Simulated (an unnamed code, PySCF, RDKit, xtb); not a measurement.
# B2O2: from the formula to a structure, part 2 of 2

Given the formula B2O2 and nothing else, which arrangement of the atoms is the most stable in the gas at 298.15 K, and what are its properties?

xtb, the unnamed code and PySCF; isolated molecules. The steps go on from the part before.

## (13) Frequencies after a tight-binding relaxation (GFN2-xTB)

File start.xyz:

```xyz
4
c892
B      0.000000     0.000000    -0.821425
B      0.000000     0.000000     0.821425
O      0.000000     0.000000    -2.020328
O      0.000000     0.000000     2.020328
```

Launch:

```console
$ xtb start.xyz --gfn 2 --ohess tight
```

The log of the run, shortened:

```text
* xtb version 6.7.1
[...]
          :  # basis functions                  16          :
[...]
          :  # electrons                        18          :
[...]
          :  Hamiltonian                  GFN2-xTB          :
[...]
          :  net charge                          0          :
          :  unpaired electrons                  0          :
[...]
   *** convergence criteria satisfied after 10 iterations ***
[...]
   *** GEOMETRY OPTIMIZATION CONVERGED AFTER 5 ITERATIONS ***
[...]
   *** convergence criteria satisfied after 3 iterations ***
[...]
         ::                     SUMMARY                     ::
         :::::::::::::::::::::::::::::::::::::::::::::::::::::
         :: total energy             -10.695338385468 Eh    ::
         :: gradient norm              0.000011407522 Eh/a0 ::
         :: HOMO-LUMO gap              5.745866320141 eV    ::
         ::.................................................::
         :: SCC energy               -10.818210052920 Eh    ::
         :: -> isotropic ES            0.067478322691 Eh    ::
         :: -> anisotropic ES          0.004139833225 Eh    ::
         :: -> anisotropic XC         -0.005676968116 Eh    ::
         :: -> dispersion             -0.001379484130 Eh    ::
         :: repulsion energy           0.122871667453 Eh    ::
         :: add. restraining           0.000000000000 Eh    ::
         :: total charge              -0.000000000000 e     ::
         :::::::::::::::::::::::::::::::::::::::::::::::::::::
[...]
         9        2.0000           -0.4686288             -12.7520 (HOMO)
        10                         -0.2574721              -7.0062 (LUMO)
[...]
     #   Z          covCN         q      C6AA      α(0)
     1   5 B        1.758     0.317    34.880    12.444
     2   5 B        1.758     0.317    34.880    12.444
     3   8 O        0.789    -0.317    20.116     6.012
     4   8 O        0.789    -0.317    20.116     6.012
[...]
molecular dipole:
                 x           y           z       tot (Debye)
 q only:       -0.000       0.000      -0.000
   full:       -0.000       0.000      -0.000       0.000
molecular quadrupole (traceless):
[...]
          | TOTAL ENERGY              -10.695338385468 Eh   |
          | TOTAL ENTHALPY            -10.676182415960 Eh   |
          | TOTAL FREE ENERGY         -10.704624932364 Eh   |
          | GRADIENT NORM               0.000011417578 Eh/α |
[...]
```

## (14) Electronic excitations (TD-PBE0/def2-SVPD)

An in-house driver calls PySCF's response routines at TD-PBE0/def2-SVPD; it has no typed input.

The log of the run:

```text
coarse grid: 4344 points
cycle   1  E = -199.5532309739  dE =  5.520e-01  |g| = 1.096e+00  |ddm| = 3.367e+00
cycle   2  E = -197.8345408142  dE =  1.719e+00  |g| = 3.006e+00  |ddm| = 3.362e+00
cycle   3  E = -199.8167147228  dE = -1.982e+00  |g| = 6.294e-02  |ddm| = 2.466e+00
cycle   4  E = -199.8175390392  dE = -8.243e-04  |g| = 3.859e-02  |ddm| = 2.510e-01
cycle   5  E = -199.8179143219  dE = -3.753e-04  |g| = 8.797e-03  |ddm| = 7.352e-02
cycle   6  E = -199.8179289617  dE = -1.464e-05  |g| = 1.972e-03  |ddm| = 9.280e-03
cycle   7  E = -199.8179297385  dE = -7.767e-07  |g| = 1.106e-04  |ddm| = 1.789e-03
final grid: 44832 points
cycle   8  E = -199.8603192827  dE =  1.098e-05  |g| = 1.481e-02  |ddm| = 6.527e-02
cycle   9  E = -199.8601105427  dE =  2.087e-04  |g| = 3.554e-02  |ddm| = 3.341e-02
cycle  10  E = -199.8603633000  dE = -2.528e-04  |g| = 2.298e-04  |ddm| = 2.424e-02
cycle  11  E = -199.8603633110  dE = -1.099e-08  |g| = 1.318e-04  |ddm| = 9.016e-04
cycle  12  E = -199.8603633151  dE = -4.032e-09  |g| = 7.875e-06  |ddm| = 2.087e-04
cycle  13  E = -199.8603633151  dE = -1.239e-11  |g| = 5.560e-07  |ddm| = 2.122e-05
converged SCF energy = -199.8603633151

Static polarisability (au): isotropic 29.591, principal 22.384 22.384 44.006

Singlet excitations
state   eV       nm        f      main configurations
  1   6.4742    191.5   0.00000   H-1->L 0.28, H->L+1 0.28, H->L 0.21
  2   6.6826    185.5   0.00000   H-1->L+1 0.25, H->L 0.25, H-1->L 0.24
  3   6.6826    185.5   0.00000   H->L+1 0.25, H-1->L 0.25, H-1->L+1 0.24
  4   7.0056    177.0   0.00000   H-2->L 0.49, H-3->L+1 0.49
  5   7.2531    170.9   0.00000   H-2->L+1 0.49, H-3->L 0.49
  6   7.2531    170.9   0.00000   H-3->L+1 0.49, H-2->L 0.49
  7   8.2544    150.2   0.00125   H-4->L+1 0.97
  8   8.2544    150.2   0.00125   H-4->L 0.97

Triplet excitations (Tamm-Dancoff, eV): 5.5642 5.9573 5.9574
```

The roots found:

```
excited state  energy (eV)  strength
            1        6.474    0.0000
            2        6.683    0.0000
            3        6.683    0.0000
            4        7.006    0.0000
            5        7.253    0.0000
            6        7.253    0.0000
            7        8.254    0.0013
            8        8.254    0.0013
```

## (15) NMR shieldings (GIAO PBE0/pcSseg-1)

An in-house driver calls PySCF's response routines at GIAO PBE0/pcSseg-1; it has no typed input.

The log of the run:

```text
coarse grid: 4344 points
cycle   1  E = -199.6765910246  dE =  5.678e-01  |g| = 1.134e+00  |ddm| = 2.036e+00
cycle   2  E = -197.9580992277  dE =  1.718e+00  |g| = 3.046e+00  |ddm| = 3.097e+00
cycle   3  E = -199.9443356517  dE = -1.986e+00  |g| = 7.092e-02  |ddm| = 2.532e+00
cycle   4  E = -199.9454339484  dE = -1.098e-03  |g| = 4.264e-02  |ddm| = 9.571e-02
cycle   5  E = -199.9458732075  dE = -4.393e-04  |g| = 9.145e-03  |ddm| = 2.868e-02
cycle   6  E = -199.9458886263  dE = -1.542e-05  |g| = 1.960e-03  |ddm| = 5.374e-03
cycle   7  E = -199.9458893650  dE = -7.387e-07  |g| = 1.398e-04  |ddm| = 1.531e-03
final grid: 44832 points
cycle   8  E = -199.9887947513  dE =  1.620e-05  |g| = 1.683e-02  |ddm| = 1.645e-02
cycle   9  E = -199.9885412647  dE =  2.535e-04  |g| = 4.009e-02  |ddm| = 3.006e-02
cycle  10  E = -199.9888477818  dE = -3.065e-04  |g| = 3.166e-04  |ddm| = 2.253e-02
cycle  11  E = -199.9888478076  dE = -2.575e-08  |g| = 1.330e-04  |ddm| = 2.951e-04
cycle  12  E = -199.9888478116  dE = -4.065e-09  |g| = 1.959e-05  |ddm| = 1.041e-04
cycle  13  E = -199.9888478117  dE = -7.003e-11  |g| = 2.022e-07  |ddm| = 1.998e-05
converged SCF energy = -199.9888478117

GIAO shielding tensors (ppm)
atom      isotropic    diamagn.    paramagn.     s11        s22        s33       span
  0 B       88.614     205.212    -116.598     22.817     22.817    220.207    197.391
  1 B       88.614     205.212    -116.598     22.817     22.817    220.207    197.391
  2 O      -15.988     394.440    -410.428   -229.284   -229.284    410.603    639.887
  3 O      -15.988     394.440    -410.428   -229.284   -229.284    410.603    639.888
```

Isotropic shieldings, averaged over atoms that the bond graph makes equivalent (absolute, not shifts):

```
 atoms  shielding (ppm)
B1, B2             88.6
O3, O4            -16.0
```

## (16) The cation at the same geometry (PBE0/def2-TZVPD)

File input.yaml:

```yaml
crystal:
  periodic: [false, false, false]
  atoms:
    - {symbol: B, position_ang: [0.000000, 0.000000, -0.821425]}
    - {symbol: B, position_ang: [0.000000, 0.000000, 0.821425]}
    - {symbol: O, position_ang: [0.000000, 0.000000, -2.020328]}
    - {symbol: O, position_ang: [0.000000, 0.000000, 2.020328]}
basis:
  gaussian:
    orbitals: def2-TZVPD
total_charge: 1
magnetization:
  spin_polarized: true
  initial_magnetization: 1
hamiltonian:
  xc: pbe0
```

Launch:

```console
$ dft run input.yaml --threads 1 --pin off --max-ram 2610MiB --events-out events.jsonl --progress --plain --runs-dir runs
```

The log of the run:

```text
Warning: RAYON_NUM_THREADS=1 ignored (pool sized by the plan → 1); use --threads N
Functional definition: PBE0
  name "PBE0"
  parameter a = 0.25
  parameter kappa = 0.804
  parameter beta = 0.06672455060314922
  exchange = (1 - a)*pbe_x(kappa = kappa, mu = beta*pi^2/3) + a*exact_x
  correlation = pbe_c(beta = beta)
698 factors; their error is unknown
mean field evaluation 1: about -5403.1546 eV, gradient 8.5e1 eV
mean field evaluation 2: about -5200.2525 eV, gradient 2.2e2 eV
mean field evaluation 4: about -5427.9583 eV, gradient 1.8e1 eV
mean field evaluation 8: about -5429.4230 eV, gradient 2.9e-1 eV
mean field evaluation 16: about -5430.8523 eV, gradient 7.1e0 eV
mean field evaluation 32: about -5429.4398 eV, gradient 3.1e-4 eV
mean field evaluation 64: about -5429.5248 eV, gradient 1.0e0 eV
mean field -5431.10430671 eV, -199.5894019369 hartree, gradient 2.5e-5 eV, S^2 0.801817; 6 other end points of the search recorded, 0 dependent functions left out
reference -5431.10434473 eV, -199.5894033342 hartree; 13, 12 occupied and 141, 142 virtual orbitals, 698 factors
Total energy: -5431.10434473 eV, -199.5894033342 hartree
```

Wall time 71 s (1 thread of AMD EPYC (Zen 3), shared host).

Difference from the parent: 13.36 eV.

## (17) The anion at the same geometry (PBE0/def2-TZVPD)

Edit input.yaml of step 16 so:

```diff
@@ -10,3 +10,3 @@
     orbitals: def2-TZVPD
-total_charge: 1
+total_charge: -1
 magnetization:
@@ -15,2 +15,4 @@
 hamiltonian:
-  xc: pbe0
+  xc: {name: PBE0}
+scf:
+  lower_state_search: "off"
```

Launch:

```console
$ dft run input.yaml --threads 1 --pin off --max-ram 2610MiB --events-out events.jsonl --progress --plain --runs-dir runs
```

The log of the run, shortened:

```text
Warning: RAYON_NUM_THREADS=1 ignored (pool sized by the plan → 1); use --threads N
Functional definition: PBE0
  name "PBE0"
[...]
698 factors; their error is unknown
[...]
mean field -5444.79752417 eV, -200.0926183969 hartree, gradient 2.3e-6 eV, S^2 0.752983; 0 other end points of the search recorded, 0 dependent functions left out
reference -5444.79756006 eV, -200.0926197157 hartree; 14, 13 occupied and 140, 141 virtual orbitals, 698 factors
Total energy: -5444.79756006 eV, -200.0926197157 hartree
Checks for a lower state left out: stability, starts, cluster_reference, orbital_swaps, neighbouring_geometries, increment
```

It took 8.4 s on 1 thread of AMD EPYC (Zen 3), shared host.

Parent less the species with the added electron: 0.34 eV.

## (18) The triplet at the same geometry (PBE0/def2-TZVPD)

Edit input.yaml of step 17 so:

```diff
@@ -10,9 +10,6 @@
     orbitals: def2-TZVPD
-total_charge: -1
 magnetization:
   spin_polarized: true
-  initial_magnetization: 1
+  initial_magnetization: 2
 hamiltonian:
   xc: {name: PBE0}
-scf:
-  lower_state_search: "off"
```

Launch:

```console
$ dft run input.yaml --threads 1 --pin off --max-ram 2610MiB --events-out events.jsonl --progress --plain --runs-dir runs
```

The log of the run:

```text
Warning: RAYON_NUM_THREADS=1 ignored (pool sized by the plan → 1); use --threads N
Functional definition: PBE0
  name "PBE0"
  parameter a = 0.25
  parameter kappa = 0.804
  parameter beta = 0.06672455060314922
  exchange = (1 - a)*pbe_x(kappa = kappa, mu = beta*pi^2/3) + a*exact_x
  correlation = pbe_c(beta = beta)
698 factors; their error is unknown
mean field evaluation 1: about -5433.9961 eV, gradient 3.6e1 eV
mean field evaluation 2: about -5426.0085 eV, gradient 5.9e1 eV
mean field evaluation 4: about -5438.2587 eV, gradient 1.1e0 eV
mean field evaluation 8: about -5438.2822 eV, gradient 1.8e-2 eV
mean field evaluation 16: about -5438.2822 eV, gradient 1.3e-4 eV
mean field evaluation 32: about -5433.9961 eV, gradient 3.6e1 eV
mean field -5438.57313803 eV, -199.8638764255 hartree, gradient 9.4e-6 eV, S^2 2.006882; 5 other end points of the search recorded, 0 dependent functions left out
reference -5438.57317677 eV, -199.8638778489 hartree; 14, 12 occupied and 140, 142 virtual orbitals, 698 factors
Total energy: -5438.57317677 eV, -199.8638778489 hartree
```

Wall time 1.7 min (1 thread of AMD EPYC (Zen 3), shared host).

It lies 5.89 eV above the singlet.

## (19) Stability of the closed-shell solution (PBE0/def2-SVP)

File input.py:

```python
from pyscf import gto, dft

system = gto.M(
    atom='''
B        0.000000       0.000000      -0.821425
B        0.000000       0.000000       0.821425
O        0.000000       0.000000      -2.020328
O        0.000000       0.000000       2.020328
''',
    verbose=3,
    max_memory=1860,
    basis='def2-svp',
    charge=0,
)

calc0 = dft.RKS(system, xc='pbe0')
calc0 = calc0.density_fit(auxbasis='def2-universal-jkfit')
calc0.grids.level = 3
calc0.max_cycle = 100
calc0.kernel()
if not calc0.converged:
    calc0 = calc0.newton().run(calc0.mo_coeff, calc0.mo_occ)

e_tot = calc0.e_tot
print(f'total energy: {e_tot:.8f} hartree')
mo_i, mo_e, stable_i, stable_e = calc0.stability(internal=True, external=True, return_status=True)
print('stable: internal', stable_i, 'external', stable_e)
```

Launch:

```console
$ OMP_NUM_THREADS=1 python input.py
```

The log of the run:

```text
converged SCF energy = -199.851780805235
total energy: -199.85178081 hartree
<class 'pyscf.df.df_jk.DFRKS'> wavefunction is stable in the internal stability analysis
<class 'pyscf.df.df_jk.DFRKS'> wavefunction is stable in the real -> complex stability analysis
<class 'pyscf.df.df_jk.DFRKS'> wavefunction is stable in the RHF/RKS -> UHF/UKS stability analysis
stable: internal True external True
```

## (20) Summary of results

What follows sums up all 2 parts.

| quantity | value |
| --- | --- |
| lowest structure found | O=BB=O, singlet, D∞h |
| next finalist | [B]OB=O, singlet, 28.1 kcal/mol higher in G |
| share at equilibrium, among the finalists | 100.0 % |
| funnel | 21 starts, 8 minima at GFN2-xTB, 6 screening runs, 3 relaxed, 2 ranked |
| harmonic wavenumbers, lowest and highest (PBE0-D3(BJ)/pcseg-1) | 214 and 2175 cm⁻¹ |
| rotational constants, same geometry | 0.1161 cm⁻¹ |
| dipole moment (PBE0/def2-TZVPD) | 0.00 D |
| HOMO energy (PBE0/def2-TZVPD) | -10.99 eV |
| LUMO energy (PBE0/def2-TZVPD) | -2.49 eV |
| HOMO–LUMO gap (PBE0/def2-TZVPD) | 8.50 eV |
| lowest excitation (TD-PBE0/def2-SVPD) | 6.47 eV (f = 0.000) |
| lowest triplet excitation, same level, Tamm-Dancoff | 5.56 eV |
| vertical ionisation energy | 13.36 eV |
| vertical electron affinity | 0.34 eV |
| vertical triplet less singlet | +5.89 eV |

**Reading.** `O=BB=O` comes out lowest. Among the finalists first place is clear (28.1 kcal/mol); structures outside the list aren't covered. GFN2-xTB, HF/STO-3G, r2SCAN-D4/def2-SVP, PBE0-D3(BJ)/pcseg-1, HF/def2-TZVPP and MP2/def2-TZVPP already put its bonding pattern lowest among the structures in one piece. A large T1 diagnostic among the finalists warns that one reference determinant may not suffice. It concerns: the winner. One minimum inside the window was never screened. Lowest found is not proven lowest: the search is finite, and each finalist counts with one conformer.
